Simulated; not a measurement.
# Cd2TeO3: from a guess to a relaxed structure, part 2 of 3

The task: take a trial cell of Cd2TeO3 to zero force and stress.

DFT PBE, scalar-relativistic, plane waves, PAW. The steps go on from the part before.

**4. Another rough relaxation**

The end of the coarse run is made exact in the group found at a tolerance of 0.06 Å and reduced to its primitive cell.

input.yaml reads:

```yaml
crystal:
  lattice:
    - [5.9310365296, 0.0, 0.0]
    - [-2.9655182648, 5.1364283054, 0.0]
    - [0.0, 0.0, 3.088210055]
  atoms:
    - { symbol: Cd, position: [0.3333333333, 0.6666666667, 0.0] }
    - { symbol: Cd, position: [0.6666666667, 0.3333333333, 0.0] }
    - { symbol: Te, position: [0.0, 0.0, 0.0] }
    - { symbol: O, position: [0.5, 0.0, 0.5] }
    - { symbol: O, position: [0.0, 0.5, 0.5] }
    - { symbol: O, position: [0.5, 0.5, 0.5] }
basis:
  ecutwfc: 420
kpoints:
  mp_grid: { grid: [3, 3, 6] }
hamiltonian:
  xc: pbe
scf:
  occupations: { method: gaussian, width: 0.1 }
  lower_state_search: "off"
output:
  forces: true
  stress: true
  eigenvalues: true
relax:
  adjacent_minimum: "off"
  f_tol: 0.04
  max_steps: 70
  cell: { stress_tol: 0.4 }
```

Command:

```
dft run input.yaml --threads 1 --pin off --max-ram 2560MiB --backend cpu --events-out ev --progress --plain --runs-dir out
```

The program printed (excerpt; [...] marks lines left out):

```text
[...]
relax step   6: F+E_penalty+E_count = -25185.00724506 eV  Δ(F+E_penalty+E_count) = -3.387e-4 eV  max|allowed force component| = 1.326e-16 eV/Å  Δτ_max = 0.0000 Å  P = -0.010 GPa  Ω = 94.458 Å³  stress off target by 3.93e-2 GPa  SCF on the basis re-selected at this cell (its energy is not [...]
SCF converged after 6 iterations
Free energy (F): -25185.007245 eV
[...]
E sigma→0 (E₀):  -25184.989150 eV
[...]
  atoms:
    - { symbol: Cd, position: [0.33333333333333337, 0.6666666666666669, -7.703719777548943e-34] }
    - { symbol: Cd, position: [0.6666666666666667, 0.33333333333333337, 8.185202263645752e-34] }
    - { symbol: Te, position: [-4.232364765052151e-35, -1.767366446135381e-35, -6.95639607769311e-36] }
    - { symbol: O, position: [0.5, -3.611118645726067e-35, 0.5] }
    - { symbol: O, position: [5.555110554400584e-17, 0.5000000000000001, 0.5] }
    - { symbol: O, position: [0.5, 0.5000000000000001, 0.5] }
```

Run time: 26 s. Hardware: 1 thread of Intel Xeon at 2.70GHz, shared host; peak memory 0.42 GiB.

**5. Relaxation on the finer mesh**

The end of the coarse run is made exact in the group found at a tolerance of 0.06 Å and reduced to its primitive cell.

input.yaml reads:

```yaml
crystal:
  lattice:
    - [6.0474692741, 0.0, 0.0]
    - [-3.023734637, 5.2372620199, 0.0]
    - [0.0, 0.0, 2.9823506934]
  atoms:
    - { symbol: Cd, position: [0.3333333333, 0.6666666667, 0.0] }
    - { symbol: Cd, position: [0.6666666667, 0.3333333333, 0.0] }
    - { symbol: Te, position: [0.0, 0.0, 0.0] }
    - { symbol: O, position: [0.5, 0.0, 0.5] }
    - { symbol: O, position: [0.0, 0.5, 0.5] }
    - { symbol: O, position: [0.5, 0.5, 0.5] }
basis:
  ecutwfc: 420
kpoints:
  mp_grid: { grid: [6, 6, 12] }
hamiltonian:
  xc: pbe
scf:
  occupations: { method: gaussian, width: 0.1 }
output:
  forces: true
  stress: true
  eigenvalues: true
  write_density: true
  write_potential: true
  elf: true
  volumetric_format: npy
relax:
  adjacent_minimum: "off"
  f_tol: 0.01
  max_steps: 80
  cell: { stress_tol: 0.05 }
```

Command:

```
dft run input.yaml --threads 1 --pin off --max-ram 2560MiB --backend cpu --events-out ev --progress --plain --runs-dir out
```

The program printed:

```text
Warning: RAYON_NUM_THREADS=1 ignored (pool sized by the plan → 1); use --threads N
Engine: dft, x86_64-unknown-linux-gnu
Pseudopotentials: kind: paw
Pseudopotential: Cd, paw, valence charge 20, recommended cutoff 420 eV (normal), Cd.paw
Pseudopotential: Te, paw, valence charge 16, recommended cutoff 420 eV (normal), Te.paw
Pseudopotential: O, paw, valence charge 6, recommended cutoff 420 eV (normal), O.paw
Functional definition: PBE
  parameter kappa = 0.804
  parameter beta = 0.06672455060314922
  exchange = pbe_x(kappa = kappa, mu = beta*pi^2/3)
  correlation = pbe_c(beta = beta)
Crystal: 6 atoms, lattice volume = 94.458 Å³
Basis set: ecut = 420 eV, 1827 PW (Γ), exchange–correlation on 90×90×40 points (8 copies of the dense FFT grid, shifted against one another)
Bands: 45, of which v1, the nominal top of the filled ones, is band 37 counted from 1 (36 counted from 0)
Symmetry: 24 space group operations
Space group: P6/mmm (ITA 191), of the structure as read, at distance tolerance 4.6e-5 Å
k-points: 49 of 432
Non-local potential: Cd, projectors of the file, l = 0: 3, l = 1: 2, l = 2: 2, l = 3: 1
Non-local potential: Te, projectors of the file, l = 0: 2, l = 1: 2, l = 2: 2, l = 3: 2
Non-local potential: O, projectors of the file, l = 0: 2, l = 1: 2, l = 2: 1
PAW form: soft (Blöchl's): semilocal exchange-correlation on the pseudo side does not see the compensation charge
PAW one-centre angular grid: Cd, 590 points (default); XC on 64 Gauss nodes
PAW one-centre angular grid: Te, 590 points (default); XC on 64 Gauss nodes
PAW one-centre angular grid: O, 110 points (default); XC on 64 Gauss nodes
Initial density: superposition of atomic densities (neutral atoms: chi_scale 0, normalization atom), corrected by the library's trained network
Initial wavefunctions: pseudopotential atomic-orbital guess
Functional: x = pbe(κ = 0.804, μ = 0.2195149727645171), c = pbe(β = 0.06672455060314922)
SCF iter   1: F=—  HF=-25184.919898 eV  |F-HF|=—  |Δ(HF+E_count)|=         —  Δρ=9.85e-3  dr2=3.25e-2  ethr=1.77e-3  ⟨swp⟩=6.3  Hψ=8158  notcnv=0  defer=10
preconditioner: auto → Kerker (q_TF=auto, 2.620 Å⁻¹)  [metal: Δε(μ)=0.013 eV  Ē_g=11.849 eV  σ=0.100 eV  W_gap=0.08  n_scr=32 (ndim 8)  ℏωp=26.5 eV  f_vac=0.000  D(μ)=6.93/eV (n_scr^D=74)]
SCF iter   2: F=—  HF=-25184.913032 eV  |F-HF|=—  |Δ(HF+E_count)|=   6.87e-3  Δρ=4.16e-3  dr2=9.73e-3  ethr=4.39e-5  ⟨swp⟩=1.9  Hψ=2975  notcnv=0  defer=20
SCF iter   3: F=—  HF=-25184.910446 eV  |F-HF|=—  |Δ(HF+E_count)|=   2.59e-3  Δρ=7.77e-4  dr2=9.09e-4  ethr=1.31e-5  ⟨swp⟩=2.0  Hψ=2567  notcnv=0  defer=20
SCF iter   4: F=—  HF=-25184.910325 eV  |F-HF|=—  |Δ(HF+E_count)|=   1.21e-4  Δρ=2.00e-4  dr2=4.22e-5  ethr=1.23e-6  ⟨swp⟩=2.0  Hψ=3091  notcnv=0  defer=20
SCF iter   5: F=—  HF=-25184.910275 eV  |F-HF|=—  |Δ(HF+E_count)|=   5.03e-5  Δρ=6.63e-5  dr2=3.52e-6  ethr=5.71e-8  ⟨swp⟩=2.2  Hψ=3345  notcnv=0  defer=20
SCF iter   6: F=—  HF=-25184.910276 eV  |F-HF|=—  |Δ(HF+E_count)|=   1.22e-6  Δρ=2.21e-5  dr2=4.91e-7  ethr=4.76e-9  ⟨swp⟩=2.0  Hψ=3146  notcnv=0  defer=20
SCF iter   7: F=-25184.910276 eV  HF=-25184.910276 eV  |F-HF|=1.26e-8  |Δ(HF+E_count)|=   2.86e-8  Δρ=6.65e-6  dr2=3.21e-8  ethr=1.35e-10  ⟨swp⟩=13.2  Hψ=14768  notcnv=0
SCF 1 converged in 7 iterations: F = -25184.910276 eV  dr2 = 3.21e-8
relax step   1: F+E_penalty+E_count = -25184.91027601 eV  Δ(F+E_penalty+E_count) = +0.000e0 eV  max|allowed force component| = 8.943e-17 eV/Å  Δτ_max = 0.0000 Å  P = +0.528 GPa  Ω = 94.458 Å³  (7 SCF iters, dr2 threshold 1.00e-7 eV, accepted)
Crystal: 6 atoms, lattice volume = 94.397 Å³
Basis set: ecut = 420 eV, 1817 PW (Γ), exchange–correlation on 90×90×40 points (8 copies of the dense FFT grid, shifted against one another)
Initial density: handed on by an earlier stage of this run
Initial wavefunctions: those handed on with the density
iter 1 solved again at ethr=6.68e-6 eV; its pass at ethr=3.10e-3 eV (dr2=4.94e-3 eV) is discarded
SCF iter   1: F=—  HF=-25184.919206 eV  |F-HF|=—  |Δ(HF+E_count)|=         —  Δρ=2.57e-3  dr2=5.00e-3  ethr=6.68e-6  ⟨swp⟩=2.0  Hψ=10922  notcnv=0
preconditioner: auto → Kerker (q_TF=auto, 2.620 Å⁻¹)  [metal: Δε(μ)=0.042 eV  Ē_g=11.891 eV  σ=0.100 eV  W_gap=0.23  n_scr=32 (ndim 8)  ℏωp=26.5 eV  f_vac=0.000  D(μ)=6.97/eV (n_scr^D=74)]
SCF iter   2: F=—  HF=-25184.918632 eV  |F-HF|=—  |Δ(HF+E_count)|=   5.74e-4  Δρ=1.22e-3  dr2=1.83e-3  ethr=6.68e-6  ⟨swp⟩=1.0  Hψ=2205  notcnv=0
SCF iter   3: F=—  HF=-25184.918333 eV  |F-HF|=—  |Δ(HF+E_count)|=   2.99e-4  Δρ=2.57e-4  dr2=1.74e-4  ethr=2.47e-6  ⟨swp⟩=1.6  Hψ=2278  notcnv=0
SCF iter   4: F=—  HF=-25184.918388 eV  |F-HF|=—  |Δ(HF+E_count)|=   5.50e-5  Δρ=8.12e-5  dr2=4.96e-6  ethr=2.36e-7  ⟨swp⟩=2.0  Hψ=3089  notcnv=0
iter 5 did not close the SCF: its close was put off for the readings that it lacked (scf_convergence_deferred on its scf_iter line)
SCF iter   5: F=-25184.918388 eV  HF=-25184.918388 eV  |F-HF|=3.31e-8  |Δ(HF+E_count)|=   3.79e-8  Δρ=2.55e-5  dr2=5.54e-7  ethr=6.71e-9  ⟨swp⟩=2.1  Hψ=3686  notcnv=0
SCF iter   6: F=-25184.918388 eV  HF=-25184.918388 eV  |F-HF|=1.81e-8  |Δ(HF+E_count)|=   1.20e-7  Δρ=7.59e-6  dr2=6.07e-8  ethr=7.48e-10  ⟨swp⟩=7.5  Hψ=14993  notcnv=0
SCF 2 converged in 6 iterations: F = -25184.918388 eV  dr2 = 6.07e-8
relax step   2: F+E_penalty+E_count = -25184.91838819 eV  Δ(F+E_penalty+E_count) = -8.112e-3 eV  max|allowed force component| = 1.850e-17 eV/Å  Δτ_max = 0.0000 Å  P = -0.159 GPa  Ω = 94.397 Å³  energy of the carried Pulay correction = +4.533e-5 eV  (6 SCF iters, dr2 threshold 6.00e-7 eV, accepted)
Crystal: 6 atoms, lattice volume = 94.469 Å³
iter 1 solved again at ethr=7.00e-7 eV; its pass at ethr=3.10e-3 eV (dr2=5.18e-4 eV) is discarded
SCF iter   1: F=—  HF=-25184.920306 eV  |F-HF|=—  |Δ(HF+E_count)|=         —  Δρ=7.45e-4  dr2=4.74e-4  ethr=7.00e-7  ⟨swp⟩=2.0  Hψ=10865  notcnv=0
preconditioner: auto → Kerker (q_TF=auto, 2.619 Å⁻¹)  [metal: Δε(μ)=0.034 eV  Ē_g=11.819 eV  σ=0.100 eV  W_gap=0.18  n_scr=32 (ndim 8)  ℏωp=26.5 eV  f_vac=0.000  D(μ)=7.33/eV (n_scr^D=74)]
SCF iter   2: F=—  HF=-25184.920289 eV  |F-HF|=—  |Δ(HF+E_count)|=   1.70e-5  Δρ=3.62e-4  dr2=1.77e-4  ethr=6.40e-7  ⟨swp⟩=1.0  Hψ=2205  notcnv=0
SCF iter   3: F=—  HF=-25184.920262 eV  |F-HF|=—  |Δ(HF+E_count)|=   2.74e-5  Δρ=7.79e-5  dr2=1.58e-5  ethr=2.40e-7  ⟨swp⟩=1.6  Hψ=2369  notcnv=0
iter 4 did not close the SCF: its close was put off for the readings that it lacked (scf_convergence_deferred on its scf_iter line)
SCF iter   4: F=-25184.920260 eV  HF=-25184.920261 eV  |F-HF|=9.02e-8  |Δ(HF+E_count)|=   1.52e-6  Δρ=2.27e-5  dr2=3.69e-7  ethr=2.13e-8  ⟨swp⟩=2.0  Hψ=3132  notcnv=0
iter 5 did not close the SCF: its close was put off for the readings that it lacked (scf_convergence_deferred on its scf_iter line)
SCF iter   5: F=-25184.920261 eV  HF=-25184.920261 eV  |F-HF|=1.04e-8  |Δ(HF+E_count)|=   4.13e-8  Δρ=7.16e-6  dr2=4.31e-8  ethr=4.99e-10  ⟨swp⟩=2.1  Hψ=3592  notcnv=0
SCF iter   6: F=-25184.920261 eV  HF=-25184.920261 eV  |F-HF|=1.39e-9  |Δ(HF+E_count)|=   3.25e-9  Δρ=2.22e-6  dr2=5.31e-9  ethr=5.82e-11  ⟨swp⟩=6.3  Hψ=13370  notcnv=0
SCF 3 converged in 6 iterations: F = -25184.920261 eV  dr2 = 5.31e-9
relax step   3: F+E_penalty+E_count = -25184.92026060 eV  Δ(F+E_penalty+E_count) = -1.872e-3 eV  max|allowed force component| = 3.701e-17 eV/Å  Δτ_max = 0.0000 Å  P = -0.005 GPa  Ω = 94.469 Å³  energy of the carried Pulay correction = -1.081e-4 eV  (6 SCF iters, dr2 threshold 6.00e-7 eV, accepted)
[... 12 lines left out ...]
relax step   4: F+E_penalty+E_count = -25184.92094336 eV  Δ(F+E_penalty+E_count) = -6.828e-4 eV  max|allowed force component| = 2.776e-17 eV/Å  Δτ_max = 0.0000 Å  P = +0.003 GPa  Ω = 94.469 Å³  stress off target by 7.55e-2 GPa  SCF on the basis re-selected at this cell (its energy is not comparable with the rows above)  (6 SCF iters)
[... 13 lines left out ...]
relax step   5: F+E_penalty+E_count = -25184.92100109 eV  Δ(F+E_penalty+E_count) = -5.773e-5 eV  max|allowed force component| = 5.474e-17 eV/Å  Δτ_max = 0.0000 Å  P = -0.003 GPa  Ω = 94.453 Å³  energy of the carried Pulay correction = +3.952e-5 eV  (6 SCF iters, dr2 threshold 1.42e-8 eV, accepted)
iter 1 solved again at ethr=7.53e-8 eV; its pass at ethr=3.10e-3 eV (dr2=5.57e-5 eV) is discarded
SCF iter   1: F=—  HF=-25184.920996 eV  |F-HF|=—  |Δ(HF+E_count)|=         —  Δρ=3.55e-6  dr2=1.56e-9  ethr=7.53e-8  ⟨swp⟩=3.9  Hψ=14019  notcnv=0
eigensolver tolerance schedule: the retry pair's looser diagonalisation over-reported the residual by 35735.08 of it (diagonalisation noise at 6.56 of the residual, at the tolerance the schedule requests for it); recorded, not acted on — ethr = c·dr2/N_el stays at c = 1.0e-1
preconditioner: auto → Kerker (q_TF=auto, 2.620 Å⁻¹)  [metal: Δε(μ)=0.030 eV  Ē_g=11.823 eV  σ=0.100 eV  W_gap=0.17  n_scr=32 (ndim 8)  ℏωp=26.5 eV  f_vac=0.000  D(μ)=7.28/eV (n_scr^D=74)]
SCF iter   2: F=—  HF=-25184.921008 eV  |F-HF|=—  |Δ(HF+E_count)|=   1.23e-5  Δρ=1.73e-6  dr2=3.82e-10  ethr=2.11e-12  ⟨swp⟩=3.8  Hψ=5495  notcnv=0
iter 3 did not close the SCF: its close was put off for the readings that it lacked (scf_convergence_deferred on its scf_iter line)
SCF iter   3: F=-25184.921008 eV  HF=-25184.921008 eV  |F-HF|=5.09e-11  |Δ(HF+E_count)|=   1.93e-9  Δρ=2.92e-7  dr2=3.34e-11  ethr=1.00e-12  ⟨swp⟩=2.0  Hψ=3366  notcnv=0
iter 4 did not close the SCF: its close was put off for the readings that it lacked (scf_convergence_deferred on its scf_iter line)
SCF iter   4: F=-25184.921008 eV  HF=-25184.921008 eV  |F-HF|=7.28e-12  |Δ(HF+E_count)|=  5.09e-11  Δρ=7.04e-8  dr2=7.26e-12  ethr=1.00e-12  ⟨swp⟩=1.0  Hψ=2205  notcnv=0
iter 5 did not close the SCF: its close was put off for the readings that it lacked (scf_convergence_deferred on its scf_iter line)
SCF iter   5: F=-25184.921008 eV  HF=-25184.921008 eV  |F-HF|=7.28e-12  |Δ(HF+E_count)|=    0.00e0  Δρ=3.00e-8  dr2=1.26e-12  ethr=1.00e-12  ⟨swp⟩=1.0  Hψ=2205  notcnv=0
iter 6 did not close the SCF: its close was put off for the readings that it lacked (scf_convergence_deferred on its scf_iter line)
SCF iter   6: F=-25184.921008 eV  HF=-25184.921008 eV  |F-HF|=0.00e0  |Δ(HF+E_count)|=  7.28e-12  Δρ=1.03e-8  dr2=9.69e-14  ethr=1.00e-12  ⟨swp⟩=1.0  Hψ=2205  notcnv=0
SCF iter   7: F=-25184.921008 eV  HF=-25184.921008 eV  |F-HF|=7.28e-12  |Δ(HF+E_count)|=    0.00e0  Δρ=3.23e-9  dr2=6.05e-15  ethr=1.00e-12  ⟨swp⟩=3.5  Hψ=7909  notcnv=0
SCF 6 converged in 7 iterations: F = -25184.921008 eV  dr2 = 6.05e-15
relax step   6: F+E_penalty+E_count = -25184.92100785 eV  Δ(F+E_penalty+E_count) = -6.764e-6 eV  max|allowed force component| = 5.474e-17 eV/Å  Δτ_max = 0.0000 Å  P = -0.003 GPa  Ω = 94.453 Å³  stress off target by 4.31e-3 GPa  SCF on the basis re-selected at this cell (its energy is not comparable with the rows above)  (7 SCF iters)
basis re-selected at this cell: Δ(F+E_penalty+E_count) = -6.764e-6 eV, ΔP = +0.000 GPa vs the last step (what re-selecting the basis moved, of the pressure what is left beyond the Pulay correction that the steps carried, after the strain that the cell walked since its last selection, with what the two solves' SCF thresholds leave and, on support functions, any second-order correction that the steps lacked; it is no measure of the basis error at this ecutwfc). This SCF's stress stands 4.31e-3 GPa from its target on what of the cell is left free (relax.cell.stress_tol is 5.00e-2 GPa) and its largest allowed force component is 5.47e-17 eV/Å (relax.f_tol is 1.00e-2 eV/Å): within both
SCF converged after 7 iterations
Free energy (F): -25184.921008 eV
Harris-Foulkes:  -25184.921008 eV  (|F-HF|=7.28e-12)
Internal energy: -25184.884584 eV  (E = F + TS)
E sigma→0 (E₀):  -25184.902796 eV
Entropy (-TS):   -0.036424 eV (-6.071 meV/atom)
Fermi energy:    10.099953 eV
--- Per-component energies (eV) ---
  E_band       = -1058.937516
  E_kinetic    = 1705.205756
  E_local      = -8569.764344  (includes V_loc(G=0)·N_el)
  E_nonlocal   = -94.837027
  E_hartree    = 4146.066993
  E_xc         = -694.695516
  E_vxc        = -823.975751  (∫ρ·V_xc dr)
  E_paw        = -13302.884060  (= ΣΔE_a)
  E_vpaw       = -1567.706969  (= ΣTr[D̂ρ^β])
  E_aug_tail   = 0.006836  (compensation charges beyond the density's cutoff)
  E_ewald      = -8373.983221
  E_smearing   = -0.036424  (= −TS)
  E_closure    = -0.000000  (closes the sum)
  Σ components = -25184.921008   (vs F -25184.921008, Δ=0.00e0)
--- Forces (eV/Å), atoms counted from 1 ---
  atom   1  Cd    -0.00000000    -0.00000000     0.00000000
  atom   2  Cd     0.00000000     0.00000000     0.00000000
  atom   3  Te     0.00000000    -0.00000000     0.00000000
  atom   4  O      0.00000000     0.00000000     0.00000000
  atom   5  O     -0.00000000    -0.00000000     0.00000000
  atom   6  O      0.00000000     0.00000000     0.00000000
  max |Σ_I F_I| component: 4.63e-18 eV/Å
--- Stress (GPa, compression-positive) ---
       -0.004315       0.000000       0.000000
        0.000000      -0.004315      -0.000000
       -0.000000      -0.000000       0.000879
  P = ⅓ Tr σ = -0.0026 GPa (-0.026 kbar)
--- Band table (eV; the first three rows and the last of 49) ---
  k-point 0: bands = ["-90.3434", "-90.3432", "-51.4434", "-51.4434", "-51.4400", "-51.4400", "-51.3967", "-51.3960", "-27.3947", "-27.3667", "-27.3667", "-27.3252", "-27.3252", "-7.0534", "-6.3049", "-6.3049", "-1.7065", "2.3632", "3.0804", "3.2340", "3.2340", "3.4186", "3.4186", "3.8073", "3.8073", "3.9205", "3.9205", "5.8357", "6.1937", "6.1937", "8.7100", "9.0473", "9.0473", "9.3072", "10.1085", "10.1085", "10.6089", "10.6089", "11.8770", "14.2762", "15.6000", "15.6000", "17.8140", "20.0374", "21.8635"]
  k-point 1: bands = ["-90.3433", "-90.3431", "-51.4432", "-51.4432", "-51.4398", "-51.4398", "-51.3988", "-51.3981", "-27.3875", "-27.3665", "-27.3665", "-27.3271", "-27.3271", "-7.0143", "-6.2942", "-6.2942", "-1.6130", "2.4664", "3.1330", "3.2613", "3.2613", "3.3623", "3.3623", "3.7972", "3.7972", "3.8713", "3.8713", "5.8533", "6.3414", "6.3414", "8.3304", "9.1331", "9.1331", "9.3279", "9.8870", "9.8870", "10.5875", "10.5875", "12.2889", "13.2860", "15.8443", "15.8443", "17.6160", "20.8901", "22.1548"]
  k-point 2: bands = ["-90.3430", "-90.3428", "-51.4428", "-51.4428", "-51.4394", "-51.4394", "-51.4044", "-51.4038", "-27.3679", "-27.3661", "-27.3661", "-27.3325", "-27.3325", "-6.9051", "-6.2646", "-6.2646", "-1.3384", "2.7610", "3.2660", "3.2660", "3.2736", "3.3349", "3.3349", "3.5142", "3.5142", "3.9897", "3.9897", "5.9018", "6.7114", "6.7114", "7.5632", "9.3511", "9.3511", "9.3613", "9.3613", "9.3859", "10.5198", "10.5198", "11.3663", "13.1907", "16.4611", "16.4611", "17.0515", "21.2311", "21.2311"]
  k-point 48: bands = ["-90.3417", "-90.3417", "-51.4410", "-51.4391", "-51.4391", "-51.4372", "-51.4272", "-51.4272", "-27.3642", "-27.3642", "-27.3546", "-27.3546", "-27.2868", "-6.2781", "-6.2781", "-6.1483", "0.4858", "2.8218", "3.1086", "3.2070", "3.2070", "3.2436", "3.2436", "3.8591", "3.9870", "4.0518", "4.0518", "5.4399", "6.3016", "6.3016", "7.7684", "8.1609", "8.1609", "9.0834", "9.0834", "9.2666", "10.2626", "10.4363", "10.4363", "15.8793", "15.8793", "16.9974", "16.9974", "18.8055", "20.2711"]
--- Relaxed structure (4 steps of the walk, 4 accepted, 2 SCFs on fresh bases) ---
  F+E_penalty+E_count = -25184.92100785 eV   max|allowed force component| = 5.474e-17 eV/Å   (the final SCF, on the basis selected at the relaxed cell)
  cell:  # Å, volume = 94.4526 Å³
    - [6.006775648663313, -2.8673071652920914e-11, 0.0]
    - [-3.0033878243068246, 5.202020306590515, 0.0]
    - [0.0, 0.0, 3.0227386697926444]
  atoms:
    - { symbol: Cd, position: [0.3333333333333333, 0.6666666666666667, 0.0] }
    - { symbol: Cd, position: [0.6666666666666667, 0.33333333333333337, 0.0] }
    - { symbol: Te, position: [-1.7305033635571315e-35, -6.148086755083746e-35, 0.0] }
    - { symbol: O, position: [0.49999999999999994, -4.0389678347315804e-28, 0.49999999999999994] }
    - { symbol: O, position: [2.7755575615628914e-17, 0.5, 0.49999999999999994] }
    - { symbol: O, position: [0.5, 0.5, 0.49999999999999994] }
```

Wall time 73 s (1 thread of Intel Xeon at 2.70GHz, shared host); peak memory 0.51 GiB.

The steps of the relaxation:

```csv
step,energy from step 1 (eV/cell),largest force component (eV/Å),pressure (GPa),volume (Å³)
1,0.0000,0.0000,0.53,94.46
2,-0.0081,0.0000,-0.16,94.40
3,-0.0100,0.0000,-0.01,94.47
4,-0.0107,0.0000,0.00,94.47
5,-0.0107,0.0000,0.00,94.45
6,-0.0107,0.0000,0.00,94.45
```

Step 1 is the start. Steps 4, 6 each repeat the geometry before them on a plane-wave basis chosen anew, so the energy can jump there without any move.

|  | before | after | change |
| --- | --- | --- | --- |
| a (Å) | 6.047 | 6.007 | -0.7 % |
| b (Å) | 6.047 | 6.007 | -0.7 % |
| c (Å) | 2.982 | 3.023 | +1.4 % |
| volume (Å³/atom) | 15.74 | 15.74 | 0.0 % |
| shortest distance (Å) | 2.296 | 2.300 | +0.2 % |
| space group (0.01 Å) | P6/mmm | P6/mmm | same |

Forces and stress were held to the start's 24 operations: a distortion of lower symmetry was not tested.

Density in a lattice plane of the grid's cell (edges 6.01 and 6.01 Å, at 0.000 of the third edge), which holds Cd and Te.

Ten even steps from '0' (0.07 e/Å³) to '9' (24.17 e/Å³):
```
521000000000000000000135
100000000000000000000012
000000000000000000000000
000000000110000000000000
000000013431000000000000
000000258841000000000000
000001489720000000000000
000001465300000000000000
000001221000000000000000
000000000000000000000000
000000000000000012210000
000000000000000356410000
000000000000002798410000
000000000000014885200000
000000000000013431000000
000000000000001100000000
000000000000000000000000
121000000000000000000000
553100000000000000000012
752000000000000000000025
```
Columns run along the first of these edges and rows up along the second, over one cell in 24 and 20 even steps from the bottom left corner. Atoms in the plane (fractional): Cd at (0.33, 0.67), Cd at (0.67, 0.33), Te at (1.00, 1.00).

ELF in the same plane.

Ten even steps from '0' (0.02) to '9' (0.88):
```
013565200000000002565300
245652000000000013665321
566520011222110014665544
664101134444321013666666
421012356765321012456665
100013579975310001233322
000124799864200000000000
000135687642000000000000
000134554310000001111100
000123332100000123332100
000111110000001345543100
000000000000024678653100
000000000000246899742100
122333210001357997531000
456665421012356765321012
666666631012344443110146
544556641001122211002566
212356631000000000025654
000356520000000000256531
301456410000000001465410
```
Columns run along the first of these edges and rows up along the second, over one cell in 24 and 20 even steps from the bottom left corner. Atoms in the plane (fractional): Cd at (0.33, 0.67), Cd at (0.67, 0.33), Te at (1.00, 1.00).

Both are smooth fields of the valence electrons: close to the nuclei they are not physical.

Outside the cores ELF peaks at 0.83 in the shell around O, 0.6 Å from O; 0.60 beside Te, off the lines to its neighbours, 1.3 Å from Te; 0.55 on the Te–Te line, 1.3 Å from Te.

**6. A run with other settings**

Changes to input.yaml since step 5:

```diff
@@ -15,3 +15,3 @@
 kpoints:
-  mp_grid: { grid: [6, 6, 12] }
+  mp_grid: { grid: [0, 6, 12] }
 hamiltonian:
@@ -20,10 +20,7 @@
   occupations: { method: gaussian, width: 0.1 }
+  max_iter: 50
 output:
   forces: true
+  eigenvalues: true
   stress: true
-  eigenvalues: true
-  write_density: true
-  write_potential: true
-  elf: true
-  volumetric_format: npy
 relax:
```

Command:

```
dft run input.yaml --threads 1 --pin off --max-ram 2560MiB --backend cpu --events-out ev --progress --plain --runs-dir out
```

The program printed:

```text
Error: invalid value for `kpoints.mp_grid.grid`: each dimension must be in 1..=255
```

Wall time 0.14 s (1 thread of Intel Xeon at 2.70GHz, shared host); peak memory 0.086 GiB.

(Continued in part 3 of 3.)
